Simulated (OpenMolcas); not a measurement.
# IF (iodine monofluoride): levels of theory compared

Wanted: a comparison of 6 runs (HF/STO-3G, B3LYP/def2-TZVP, BHLYP/def2-TZVP, BLYP/def2-TZVP, M06-2X/def2-TZVP, PBE/def2-TZVP) of IF (iodine monofluoride). 

The calculation is run with OpenMolcas 26.06.

## (1) Starting point

IF has 2 atoms, charge 0, and is taken as a singlet. As SMILES, `FI`. The bond length is the measured one.

Bond lengths: F1–I2 1.910 Å.

## (2) Energy and forces at HF/STO-3G (run 1)

geom.xyz reads:

```xyz
2

F      0.000000     0.000000     0.000000
I      0.000000     0.000000     1.909759
```

test.input reads:

```
&GATEWAY
BasLib=$CurrDir
Coord=geom.xyz
Basis=STO-3G
Group=NoSym
&SEWARD
&SCF
Thresholds=1e-10 1e-07 1e-07 1e-05
PrOrbitals=0
&ALASKA
```

The basis set STO-3G is read from a file made from the Basis Set Exchange's data (not shown).

The run is started by

```bash
$ export MOLCAS_MEM=1860
$ pymolcas test.input > test.log
```

Standard output:

```text
--- Start Module: gateway ---
[...]
--- Stop Module: gateway /rc=_RC_ALL_IS_WELL_ ---
[...]
      Basis functions           32
[...]
--- Start Module: scf ---
[...]
       Convergence after   7 Iterations
[...]
::    Total SCF energy                              -6948.6649315763
[...]
      Total spin, S                                     0.0000000000
[...]
      Total electronic charge=   62.000000
      Total            charge=   -0.000000
[...]
      Dipole Moment (debye):
      Origin of the operator (angstrom)=    0.0000    0.0000    1.6611
                   X= -4.8425E-15               Y=  2.0174E-15               Z=  5.3379E-02           Total=  5.3379E-02
      Quadrupole Moment (debye*angstrom):
[...]
--- Stop Module: scf /rc=_RC_ALL_IS_WELL_ ---
--- Start Module: alaska ---
[...]
 *              Molecular gradients               *
 **************************************************
  Irreducible representation: a
 ------------------------------------------------------------------------------------------
                              X                       Y                       Z
 ------------------------------------------------------------------------------------------
  F1                4.04862482419112E-16   -1.91202284208455E-16    3.35202190732105E-02
  I2               -4.04862482419113E-16    1.91202284208455E-16   -3.35202190732105E-02
 ------------------------------------------------------------------------------------------
--- Stop Module: alaska /rc=_RC_ALL_IS_WELL_ ---
[...]
```

Run time: 1.9 s. Hardware: 1 thread of Arm Neoverse V2, shared host; peak memory 0.37 GiB.

## (3) Energy and forces at B3LYP/def2-TZVP (core potential) (run 2)

geom.xyz is that of step 2.

mol.inp reads:

```
* FI Kohn-Sham DFT

&GATEWAY
 BasLib = $CurrDir
 Coord = geom.xyz
 Basis = def2-TZVP
 Group = NoSym

&SEWARD
 GridInput
 Grid=UltraFine
 End of Grid

&SCF
 KSDFT = B3LYP
 Thresholds = 1e-10 1e-07 1e-07 1e-05
 PrOrbitals = 1

&ALASKA
```

The basis set def2-TZVP is read from a file made from the Basis Set Exchange's data (not shown).

The run is started by

```bash
$ export MOLCAS_MEM=1860
$ pymolcas mol.inp > mol.log
```

Standard output:

```text
--- Start Module: gateway ---
[...]
--- Stop Module: gateway /rc=_RC_ALL_IS_WELL_ ---
[...]
      Basis functions           81
[...]
--- Start Module: scf ---
[...]
       Convergence after  16 Iterations
[...]
::    Total KS-DFT energy                            -397.6554864225
[...]
      Total spin, S                                     0.0000000000
[...]
      Total electronic charge=   34.000000
      Total            charge=   -0.000000
[...]
      Dipole Moment (debye):
      Origin of the operator (angstrom)=    0.0000    0.0000    1.6611
                   X= -1.8691E-15               Y= -1.1064E-16               Z=  1.9735E+00           Total=  1.9735E+00
      Quadrupole Moment (debye*angstrom):
[...]
--- Stop Module: scf /rc=_RC_ALL_IS_WELL_ ---
[...]
--- Start Module: alaska ---
[...]
 *              Molecular gradients               *
 **************************************************
  Irreducible representation: a
 ------------------------------------------------------------------------------------------
                              X                       Y                       Z
 ------------------------------------------------------------------------------------------
  F1                4.59375488860307E-15   -2.52613728701912E-15    6.65991435033675E-03
  I2               -4.58649262663665E-15    2.52766876229242E-15   -6.65991435032254E-03
 ------------------------------------------------------------------------------------------
--- Stop Module: alaska /rc=_RC_ALL_IS_WELL_ ---
[...]
```

Wall time 13 s (1 thread of Arm Neoverse V2, shared host); peak memory 0.45 GiB.

## (4) Energy and forces at BHLYP/def2-TZVP (core potential) (run 3)

test.input reads:

```
* FI Kohn-Sham DFT
>>> EXPORT MOLCAS_PRINT=2

&GATEWAY
  BasLib = $CurrDir
  Coord
  2
  angstrom
  F        0.000000       0.000000       0.000000
  I        0.000000       0.000000       1.909759
  Basis = def2-TZVP
  Group = NoSym

&SEWARD
  GridInput
  Grid=UltraFine
  End of Grid

&SCF
  KSDFT = HYB_GGA_XC_BHANDHLYP
  Thresholds = 1e-10 1e-07 1e-07 1e-05
  PrOrbitals = 1 1

&ALASKA
```

The basis set def2-TZVP is read from a file made from the Basis Set Exchange's data (not shown).

The run is started by

```bash
$ export MOLCAS_MEM=1860
$ pymolcas test.input > test.log
```

Standard output:

```text
--- Start Module: gateway ---
[...]
--- Stop Module: gateway /rc=_RC_ALL_IS_WELL_ ---
[...]
      Basis functions           81
[...]
--- Start Module: scf ---
[...]
       Convergence after  13 Iterations
[...]
::    Total KS-DFT energy                            -397.4698942126
[...]
      Total spin, S                                     0.0000000000
[...]
      Total electronic charge=   34.000000
      Total            charge=   -0.000000
[...]
      Dipole Moment (debye):
      Origin of the operator (angstrom)=    0.0000    0.0000    1.6611
                   X= -8.5523E-16               Y=  7.0606E-16               Z=  2.1655E+00           Total=  2.1655E+00
      Quadrupole Moment (debye*angstrom):
[...]
--- Stop Module: scf /rc=_RC_ALL_IS_WELL_ ---
[...]
--- Start Module: alaska ---
[...]
 *              Molecular gradients               *
 **************************************************
  Irreducible representation: a
 ------------------------------------------------------------------------------------------
                              X                       Y                       Z
 ------------------------------------------------------------------------------------------
  F1                8.84875536136206E-16   -1.87666800603434E-15   -8.99171925598452E-03
  I2               -8.86739418901747E-16    1.88405499360223E-15    8.99171925599873E-03
 ------------------------------------------------------------------------------------------
--- Stop Module: alaska /rc=_RC_ALL_IS_WELL_ ---
[...]
```

Wall time 11 s (1 thread of Arm Neoverse V2, shared host); peak memory 0.45 GiB.

Runs 4 to 5 aren't shown in full; the table further down has their settings and results.

## (5) Energy and gradient at PBE/def2-TZVP (core potential) (run 6)

mol.input reads:

```
&GATEWAY
  BASLIB=$CurrDir
  COORD
  2
  angstrom
  F        0.000000       0.000000       0.000000
  I        0.000000       0.000000       1.909759
  BASIS=def2-TZVP
  GROUP=NoSym

&SEWARD
  GRIDINPUT
  Grid=UltraFine
  End of Grid

&SCF
  KSDFT=PBE
  THRESHOLDS=1e-10 1e-07 1e-07 1e-05
  PRORBITALS=1 2

&ALASKA
```

The basis set def2-TZVP is read from a file made from the Basis Set Exchange's data (not shown).

The run is started by

```bash
$ export MOLCAS_MEM=1860
$ pymolcas mol.input > mol.log
```

Standard output:

```text
--- Start Module: gateway ---
[...]
--- Stop Module: gateway /rc=_RC_ALL_IS_WELL_ ---
[...]
      Basis functions           81
[...]
--- Start Module: scf ---
[...]
       Convergence after  16 Iterations
[...]
::    Total KS-DFT energy                            -397.4568269303
[...]
      Total spin, S                                     0.0000000000
[...]
      Total electronic charge=   34.000000
      Total            charge=   -0.000000
[...]
      Dipole Moment (debye):
      Origin of the operator (angstrom)=    0.0000    0.0000    1.6611
                   X=  2.1426E-14               Y= -1.2144E-13               Z=  1.7686E+00           Total=  1.7686E+00
      Quadrupole Moment (debye*angstrom):
[...]
--- Stop Module: scf /rc=_RC_ALL_IS_WELL_ ---
[...]
--- Start Module: alaska ---
[...]
 *              Molecular gradients               *
 **************************************************
  Irreducible representation: a
 ------------------------------------------------------------------------------------------
                              X                       Y                       Z
 ------------------------------------------------------------------------------------------
  F1               -1.99206444319257E-15    1.63946900555931E-14    1.21100361498705E-02
  I2                2.00381607242368E-15   -1.63816796096710E-14   -1.21100361498634E-02
 ------------------------------------------------------------------------------------------
--- Stop Module: alaska /rc=_RC_ALL_IS_WELL_ ---
[...]
```

Wall time 13 s (1 thread of Arm Neoverse V2, shared host); peak memory 0.45 GiB.

## (6) All runs side by side

```csv
run,level,integration grid,energy (Eh),dipole moment (D),HOMO energy (eV),LUMO energy (eV),wall time
1,HF/STO-3G,–,-6948.664932,0.05,-7.93,6.63,1.9 s
2,B3LYP/def2-TZVP (core potential),UltraFine,-397.655486,1.97,-7.83,-3.77,13 s
3,BHLYP/def2-TZVP (core potential),UltraFine,-397.469894,2.17,-9.21,-2.50,11 s
4,BLYP/def2-TZVP (core potential),UltraFine,-397.506310,1.83,-6.63,-4.37,14 s
5,M06-2X/def2-TZVP (core potential),UltraFine,-397.441311,2.18,-9.36,-2.36,15 s
6,PBE/def2-TZVP (core potential),UltraFine,-397.456827,1.77,-6.78,-4.48,13 s
```

## (7) What came out

```
                       quantity          value
            run 6: total energy  -397.45683 Eh
           run 6: dipole moment         1.77 D
             run 6: HOMO energy       -6.78 eV
             run 6: LUMO energy       -4.48 eV
           run 6: HOMO–LUMO gap        2.30 eV
run 6: largest force on an atom     0.623 eV/Å
```

**Reading.** The dipole moment (its size) runs from 0.05 D (HF/STO-3G) to 2.18 D (M06-2X/def2-TZVP). The two ends differ in method and basis and core potential. The HOMO–LUMO gap runs from 2.26 eV (BLYP/def2-TZVP) to 14.56 eV (HF/STO-3G). Totals of different functionals can't be ranked against each other. Some runs of one species differ in core potentials or relativity; totals across that change don't compare. In run 1 the basis is minimal, so the values are rough. In run 1 relativity is left out where basis or elements ask for it. All runs together took 69 s, the longest 15 s.
